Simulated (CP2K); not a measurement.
**revPBE-D3(BJ)/TZV2P-MOLOPT-PBE-GTH (core potential) run of SnCl2 (SMILES [Cl][Sn][Cl])**

What is the vertical ionisation energy of SnCl2 at revPBE-D3(BJ)/TZV2P-MOLOPT-PBE-GTH (core potential)? 

The calculation is run with CP2K 2026.2.

### Step 1. The molecule

SnCl2: 3 atoms, total charge 0, spin state singlet. As SMILES, `[Cl][Sn][Cl]`. Geometry: relaxed at PBE0-D4/def2-TZVP.

Bond lengths: Cl1–Sn2 2.363 Å, Sn2–Cl3 2.363 Å. Angles: Cl1–Sn2–Cl3 98.4°.

### Step 2. The energy at revPBE-D3(BJ)/TZV2P-MOLOPT-PBE-GTH (core potential)

File molecule.inp:

```
&GLOBAL
  PROJECT molecule
  RUN_TYPE ENERGY
  PRINT_LEVEL MEDIUM
&END GLOBAL
&FORCE_EVAL
  METHOD Quickstep
  &DFT
    BASIS_SET_FILE_NAME BASIS_MOLOPT_UZH
    POTENTIAL_FILE_NAME POTENTIAL_UZH
    &QS
      METHOD GPW
      EPS_DEFAULT 1.0E-10
    &END QS
    &MGRID
      CUTOFF 400
      REL_CUTOFF 50
      NGRIDS 4
    &END MGRID
    &POISSON
      PERIODIC NONE
      POISSON_SOLVER MULTIPOLE
    &END POISSON
    &SCF
      SCF_GUESS ATOMIC
      EPS_SCF 1.0E-06
      MAX_SCF 80
      ADDED_MOS 10
      &DIAGONALIZATION
        ALGORITHM STANDARD
      &END DIAGONALIZATION
      &MIXING
        METHOD BROYDEN_MIXING
        ALPHA 0.3
        NBUFFER 8
      &END MIXING
    &END SCF
    &XC
      &XC_FUNCTIONAL
        &PBE
          PARAMETRIZATION REVPBE
        &END PBE
      &END XC_FUNCTIONAL
      &VDW_POTENTIAL
        POTENTIAL_TYPE PAIR_POTENTIAL
        &PAIR_POTENTIAL
          TYPE DFTD3(BJ)
          PARAMETER_FILE_NAME dftd3.dat
          REFERENCE_FUNCTIONAL revPBE
          R_CUTOFF 15
        &END PAIR_POTENTIAL
      &END VDW_POTENTIAL
    &END XC
    &PRINT
      &MOMENTS
        PERIODIC F
        REFERENCE COM
        MAX_MOMENT 1
      &END MOMENTS
      &MO ON
        ENERGIES T
        OCCUPATION_NUMBERS T
        NDIGITS 6
        &EACH
          QS_SCF 0
        &END EACH
        ADD_LAST NUMERIC
      &END MO
      &HIRSHFELD OFF
      &END HIRSHFELD
    &END PRINT
  &END DFT
  &SUBSYS
    &CELL
      ABC 9 10 8.1
      PERIODIC NONE
    &END CELL
    &COORD
      UNIT bohr
      Cl     2.1811219     2.3067887     1.4286330
      Sn    -1.5059227     0.9805789    -0.7116709
      Cl    -0.6957972    -3.4100108    -0.7419065
    &END COORD
    &TOPOLOGY
      &CENTER_COORDINATES
      &END CENTER_COORDINATES
    &END TOPOLOGY
    &KIND Cl
      BASIS_SET TZV2P-MOLOPT-PBE-GTH-q7
      POTENTIAL GTH-PBE-q7
    &END KIND
    &KIND Sn
      BASIS_SET TZV2P-MOLOPT-PBE-GTH-q14
      POTENTIAL GTH-PBE-q14
    &END KIND
  &END SUBSYS
&END FORCE_EVAL
```

On the command line:

```console
$ OMP_NUM_THREADS=1 cp2k.psmp -i molecule.inp -o molecule.out
```

The log of the run, shortened:

```text
CP2K| version string:                                       CP2K version 2026.2
[...]
 GLOBAL| Method name                                                        CP2K
[...]
 GLOBAL| Run type                                                         ENERGY
[...]
 DFT| Spin restricted Kohn-Sham (RKS) calculation                            RKS
 DFT| Multiplicity                                                             1
[...]
 DFT| Charge                                                                   0
[...]
 FUNCTIONAL| PBE:
[...]
 QS| Method:                                                                 GPW
[...]
 QS| Density cutoff [a.u.]:                                                200.0
[...]
 QS| Relative density cutoff [a.u.]:                                        25.0
[...]
                             - Atoms:                                          3
[...]
                             - Spherical basis functions:                     99
[...]
 Number of electrons:                                                         28
[...]
     1 NoMix/Diag. 0.30E+00    0.9     0.55952732       -97.5494082245 -9.75E+01
[...]
    19 Broy./Diag. 0.30E+00    1.1     0.00000078       -97.6432311681 -8.00E-07
  *** SCF run converged in    19 steps ***
[...]
  Overlap energy of the core charge distribution:               0.00000000052233
  Self energy of the core charge distribution:               -174.75930708438528
  Core Hamiltonian energy:                                     47.29920664875267
  Hartree energy:                                              43.91695701960675
  Exchange-correlation energy:                                -14.09280815895517
  Dispersion energy:                                           -0.00727959359425
  Total energy:                                               -97.64323116805294
[...]
                     Mulliken Population Analysis
 #  Atom  Element  Kind  Atomic population                           Net charge
       1     Cl       1          7.378225                             -0.378225
       2     Sn       2         13.245063                              0.754937
       3     Cl       1          7.376712                             -0.376712
 # Total charge                             28.000000                  0.000000
[...]
  Dipole moment [Debye]
    X= -0.2365172E+01 Y=  0.1626511E+01 Z= -0.1126040E+01  Total=      3.0834302
 ENERGY| Total FORCE_EVAL ( QS ) energy [hartree]            -97.643231168052935
[...]
```

It took 20 s on 1 thread of Arm Neoverse V1, shared host; peak memory 1.1 GiB.

### Step 3. The doublet cation

File mol.inp:

```
&GLOBAL
 PROJECT_NAME mol
 RUN_TYPE ENERGY
 PRINT_LEVEL MEDIUM
&END GLOBAL

&FORCE_EVAL
 METHOD Quickstep
 &DFT
  BASIS_SET_FILE_NAME BASIS_MOLOPT_UZH
  POTENTIAL_FILE_NAME POTENTIAL_UZH
  CHARGE 1
  MULTIPLICITY 2
  UKS T
  &QS
   METHOD GPW
   EPS_DEFAULT 1.0E-10
  &END QS
  &MGRID
   CUTOFF 400
   REL_CUTOFF 50
   NGRIDS 4
  &END MGRID
  &POISSON
   PERIODIC NONE
   POISSON_SOLVER MULTIPOLE
  &END POISSON
  &SCF
   SCF_GUESS ATOMIC
   EPS_SCF 1.0E-05
   MAX_SCF 40
   &OT ON
    MINIMIZER DIIS
    PRECONDITIONER FULL_ALL
   &END OT
   &OUTER_SCF
    EPS_SCF 1.0E-05
    MAX_SCF 2
   &END OUTER_SCF
  &END SCF
  &XC
   &XC_FUNCTIONAL
    &PBE
     PARAMETRIZATION REVPBE
    &END PBE
   &END XC_FUNCTIONAL
   &VDW_POTENTIAL
    POTENTIAL_TYPE PAIR_POTENTIAL
    &PAIR_POTENTIAL
     TYPE DFTD3(BJ)
     PARAMETER_FILE_NAME dftd3.dat
     REFERENCE_FUNCTIONAL revPBE
     R_CUTOFF 15
    &END PAIR_POTENTIAL
   &END VDW_POTENTIAL
  &END XC
  &PRINT
   &MOMENTS
    PERIODIC F
    REFERENCE COM
    MAX_MOMENT 1
   &END MOMENTS
   &MO_CUBES
    NLUMO 2
    NHOMO -1
    WRITE_CUBE F
   &END MO_CUBES
   &HIRSHFELD OFF
   &END HIRSHFELD
  &END PRINT
 &END DFT
 &SUBSYS
  &CELL
   ABC [angstrom] 9 10 8.1
   PERIODIC NONE
  &END CELL
  &COORD
   Cl     5.475550     6.512600     4.624300
   Sn     3.524450     5.810800     3.491700
   Cl     3.953150     3.487400     3.475700
  &END COORD
  &KIND Cl
   BASIS_SET TZV2P-MOLOPT-PBE-GTH-q7
   POTENTIAL GTH-PBE-q7
  &END KIND
  &KIND Sn
   BASIS_SET TZV2P-MOLOPT-PBE-GTH-q14
   POTENTIAL GTH-PBE-q14
  &END KIND
 &END SUBSYS
&END FORCE_EVAL
```

On the command line:

```console
$ OMP_NUM_THREADS=1 cp2k.psmp -i mol.inp > mol.out 2>&1
```

The log of the run, shortened:

```text
CP2K| version string:                                       CP2K version 2026.2
[...]
 GLOBAL| Method name                                                        CP2K
[...]
 GLOBAL| Run type                                                         ENERGY
[...]
 DFT| Spin unrestricted (spin-polarized) Kohn-Sham calculation               UKS
 DFT| Multiplicity                                                             2
[...]
 DFT| Charge                                                                   1
[...]
 FUNCTIONAL| PBE:
[...]
 QS| Method:                                                                 GPW
[...]
 QS| Density cutoff [a.u.]:                                                200.0
[...]
 QS| Relative density cutoff [a.u.]:                                        25.0
[...]
                             - Atoms:                                          3
[...]
                             - Spherical basis functions:                     99
[...]
 Number of electrons:                                                         14
[...]
     1 OT DIIS     0.15E+00    1.4     0.09302786       -95.6462319934 -9.56E+01
[...]
     6 OT DIIS     0.15E+00    1.5     0.00000659       -97.2838488172 -4.10E-07
  *** SCF run converged in     6 steps ***
[...]
  Overlap energy of the core charge distribution:               0.00000000052233
  Self energy of the core charge distribution:               -174.75930708438528
  Core Hamiltonian energy:                                     47.01586673356935
  Hartree energy:                                              44.25632254272956
  Exchange-correlation energy:                                -13.78945141605233
  Dispersion energy:                                           -0.00727959361955
  Total energy:                                               -97.28384881723592
[...]
                     Mulliken Population Analysis
 #  Atom  Element  Kind  Atomic population (alpha,beta) Net charge  Spin moment
       1     Cl       1         3.701265     3.374705    -0.075970     0.326560
       2     Sn       2         6.598514     6.256904     1.144582     0.341609
       3     Cl       1         3.700222     3.368391    -0.068612     0.331831
 # Total charge and spin       14.000000    13.000000     1.000000     1.000000
[...]
 HOMO - LUMO gap [eV] :    0.470098
 ENERGY| Total FORCE_EVAL ( QS ) energy [hartree]            -97.283848817235921
[...]
```

Run time: 74 s. Hardware: 1 thread of Arm Neoverse V1, shared host; peak memory 0.83 GiB.

### Step 4. What came out

At revPBE-D3(BJ)/TZV2P-MOLOPT-PBE-GTH (core potential):

| quantity | value |
| --- | --- |
| singlet SnCl2: total energy | -97.64323 Eh |
| singlet SnCl2: dipole moment | 3.08 D |
| singlet SnCl2: HOMO energy | -6.80 eV |
| singlet SnCl2: LUMO energy | -3.69 eV |
| singlet SnCl2: HOMO–LUMO gap | 3.10 eV |
| singlet SnCl2: dispersion energy | -19.11 kJ/mol |
| doublet cation: total energy | -97.28385 Eh |
| doublet cation: HOMO energy (highest over α and β) | -13.24 eV |
| doublet cation: LUMO energy (lowest over α and β) | -12.77 eV |
| doublet cation: dispersion energy | -19.11 kJ/mol |
| doublet cation: ⟨S²⟩ | 0.754 |
| vertical ionisation energy (to the doublet cation) | 9.779 eV |

**Reading.** The vertical ionisation energy comes to 9.78 eV (944 kJ/mol). The negative HOMO energy of the first species, 6.80 eV, lies 2.98 eV below that difference.
